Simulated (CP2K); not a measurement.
**Al2H2Cl2 (SMILES [AlH2][Al]([Cl])[Cl]) at GFN2-xTB**

What is the vertical electron affinity of Al2H2Cl2 at GFN2-xTB? 

Program for the calculation: CP2K 2026.2.

3 further runs of the same task are left out: 2 that didn't finish, 1 set aside as unsound or not needed.

## 1. The structure to begin with

Al2H2Cl2 has 6 atoms, charge 0, and is taken as a singlet. SMILES: `[AlH2][Al]([Cl])[Cl]`. The shape comes from GFN2-xTB, which is rough for such elements, and wasn't checked as a minimum.

Bond lengths: Al1–Al2 2.538 Å, Al2–Cl3 2.044 Å, Al2–Cl4 2.044 Å, Al1–H5 1.571 Å, Al1–H6 1.571 Å. Angles: Al1–Al2–Cl3 119.9°, Al1–Al2–Cl4 120.9°, Cl3–Al2–Cl4 119.2°, Al2–Al1–H5 122.6°, Al2–Al1–H6 122.0°, H5–Al1–H6 115.4°.

## 2. The energy at GFN2-xTB

Input file calc.inp:

```
&GLOBAL
  PROJECT calc
  RUN_TYPE ENERGY
  PRINT_LEVEL MEDIUM
&END GLOBAL

&FORCE_EVAL
  METHOD QUICKSTEP
  &DFT
    ! Quickstep
    &QS
      METHOD XTB
      EPS_DEFAULT 1.0E-10
      &XTB
        GFN_TYPE TBLITE
        &TBLITE
          METHOD GFN2
        &END TBLITE
        CHECK_ATOMIC_CHARGES F
      &END XTB
    &END QS
    &POISSON
      PERIODIC NONE
      POISSON_SOLVER ANALYTIC
    &END POISSON
    ! self-consistent field
    &SCF
      SCF_GUESS ATOMIC
      EPS_SCF 1.0E-07
      MAX_SCF 150
      ADDED_MOS 2
      &DIAGONALIZATION
        ALGORITHM STANDARD
      &END DIAGONALIZATION
      &MIXING
        METHOD DIRECT_P_MIXING
        ALPHA 0.4
      &END MIXING
      &SMEAR ON
        METHOD FERMI_DIRAC
        ELECTRONIC_TEMPERATURE [K] 300
      &END SMEAR
    &END SCF
    ! extra output
    &PRINT
      &MOMENTS
        PERIODIC F
        REFERENCE COM
        MAX_MOMENT 1
      &END MOMENTS
      &MO ON
        ENERGIES T
        OCCUPATION_NUMBERS T
        NDIGITS 6
        &EACH
          QS_SCF 0
        &END EACH
        ADD_LAST NUMERIC
      &END MO
      &HIRSHFELD OFF
      &END HIRSHFELD
    &END PRINT
  &END DFT
  &SUBSYS
    ! vacuum box
    &CELL
      ABC 19.1 20.9 20
      PERIODIC NONE
    &END CELL
    &COORD
      UNIT bohr
      Al    -1.4421445     1.9206420    -0.7661895
      Al     1.2862799    -1.7474675     0.6840809
      Cl     3.0120723    -1.6153757     4.1380845
      Cl     1.8161213    -4.8396264    -1.5692097
      H     -2.8453795     1.9314702    -3.3822318
      H     -1.8269494     4.3503574     0.8954656
    &END COORD
    &TOPOLOGY
      &CENTER_COORDINATES
      &END CENTER_COORDINATES
    &END TOPOLOGY
  &END SUBSYS
&END FORCE_EVAL
```

Command:

```sh
OMP_NUM_THREADS=1 cp2k.psmp -i calc.inp -o calc.out
```

Output:

```text
CP2K| version string:                                       CP2K version 2026.2
[...]
 GLOBAL| Method name                                                        CP2K
[...]
 GLOBAL| Run type                                                         ENERGY
[...]
                             - Atoms:                                          6
[...]
                             - Spherical basis functions:                     38
[...]
 Number of electrons:                                                         22
[...]
  *** SCF run converged in    22 steps ***
[...]
  Fermi energy:                                                -0.30931281485388
[...]
 TB_DIPOLE| Moment [Debye]         -0.70680548       0.89691360      -0.38070909
 TB_DIPOLE| Derivative [a.u.]       0.00000000       0.00000000       0.00000000
[...]
 ENERGY| Total FORCE_EVAL ( QS ) energy [hartree]            -12.376282932202386
[...]
```

It took 1.5 s on 1 thread of Intel Xeon Platinum 8259CL at 2.50GHz (Skylake/Cascade Lake), shared host; peak memory 0.19 GiB.

## 3. The doublet anion at the same level

Input file mol.inp:

```
&GLOBAL
  PROJECT mol
  RUN_TYPE ENERGY
  PRINT_LEVEL MEDIUM
&END GLOBAL

&FORCE_EVAL
  METHOD Quickstep
  &DFT
    CHARGE -1
    MULTIPLICITY 2
    UKS T
    &QS
      METHOD XTB
      EPS_DEFAULT 1.0E-10
      &XTB
        GFN_TYPE TBLITE
        &TBLITE
          METHOD GFN2
        &END TBLITE
        CHECK_ATOMIC_CHARGES F
      &END XTB
    &END QS
    &POISSON
      PERIODIC NONE
      POISSON_SOLVER ANALYTIC
    &END POISSON
    &SCF
      SCF_GUESS ATOMIC
      EPS_SCF 1.0E-07
      MAX_SCF 150
      ADDED_MOS 4
      &DIAGONALIZATION
        ALGORITHM STANDARD
      &END DIAGONALIZATION
      &MIXING
        METHOD DIRECT_P_MIXING
        ALPHA 0.4
      &END MIXING
      &SMEAR ON
        METHOD FERMI_DIRAC
        ELECTRONIC_TEMPERATURE [K] 300
      &END SMEAR
    &END SCF
    &PRINT
      &MOMENTS
        PERIODIC F
        REFERENCE COM
        MAX_MOMENT 1
      &END MOMENTS
      &MO ON
        ENERGIES T
        OCCUPATION_NUMBERS T
        NDIGITS 6
        &EACH
          QS_SCF 0
        &END EACH
        ADD_LAST NUMERIC
      &END MO
      &HIRSHFELD OFF
      &END HIRSHFELD
    &END PRINT
  &END DFT
  &SUBSYS
    &CELL
      ABC 19.1 20.9 20
      PERIODIC NONE
    &END CELL
    &COORD
      UNIT bohr
      Al    -1.4421445     1.9206420    -0.7661895
      Al     1.2862799    -1.7474675     0.6840809
      Cl     3.0120723    -1.6153757     4.1380845
      Cl     1.8161213    -4.8396264    -1.5692097
      H     -2.8453795     1.9314702    -3.3822318
      H     -1.8269494     4.3503574     0.8954656
    &END COORD
    &TOPOLOGY
      &CENTER_COORDINATES
      &END CENTER_COORDINATES
    &END TOPOLOGY
  &END SUBSYS
&END FORCE_EVAL
```

Command:

```sh
OMP_NUM_THREADS=1 cp2k.psmp mol.inp > mol.out
```

Output:

```text
CP2K| version string:                                       CP2K version 2026.2
[...]
 GLOBAL| Method name                                                        CP2K
[...]
 GLOBAL| Run type                                                         ENERGY
[...]
                             - Atoms:                                          6
[...]
                             - Spherical basis functions:                     38
[...]
 Number of electrons:                                                         12
[...]
  *** SCF run converged in    30 steps ***
[...]
  Fermi energy:                                                -0.05663400178462
[...]
 TB_DIPOLE| Moment [Debye]          2.45894895      -3.34939763       1.30174386
 TB_DIPOLE| Derivative [a.u.]       0.00000000       0.00000000       0.00000000
[...]
 ENERGY| Total FORCE_EVAL ( QS ) energy [hartree]            -12.539425623998952
[...]
```

Wall time 1.4 s (1 thread of Intel Xeon Platinum 8259CL at 2.50GHz (Skylake/Cascade Lake), shared host); peak memory 0.19 GiB.

## 4. Outcome

Level: GFN2-xTB.

```
                                                   quantity         value
                             singlet Al2H2Cl2: total energy  -12.37628 Eh
singlet Al2H2Cl2: dipole moment (from atomic charges alone)        1.20 D
                              singlet Al2H2Cl2: HOMO energy     -10.34 eV
                              singlet Al2H2Cl2: LUMO energy      -7.52 eV
                            singlet Al2H2Cl2: HOMO–LUMO gap       2.82 eV
                                doublet anion: total energy  -12.53943 Eh
          doublet anion: HOMO energy (highest over α and β)      -1.60 eV
           doublet anion: LUMO energy (lowest over α and β)      -1.48 eV
          vertical electron affinity (to the doublet anion)      4.439 eV
```

At fixed nuclei the extra electron is bound by 4.44 eV (102 kcal/mol). A minimal valence basis can't be trusted even for the sign of an electron affinity. xTB total energies overstate such differences by several eV unless an empirical shift is taken off; none is applied here. The dipole (singlet Al2H2Cl2) comes from point charges on the atoms alone, without atomic dipoles, so it is partial.
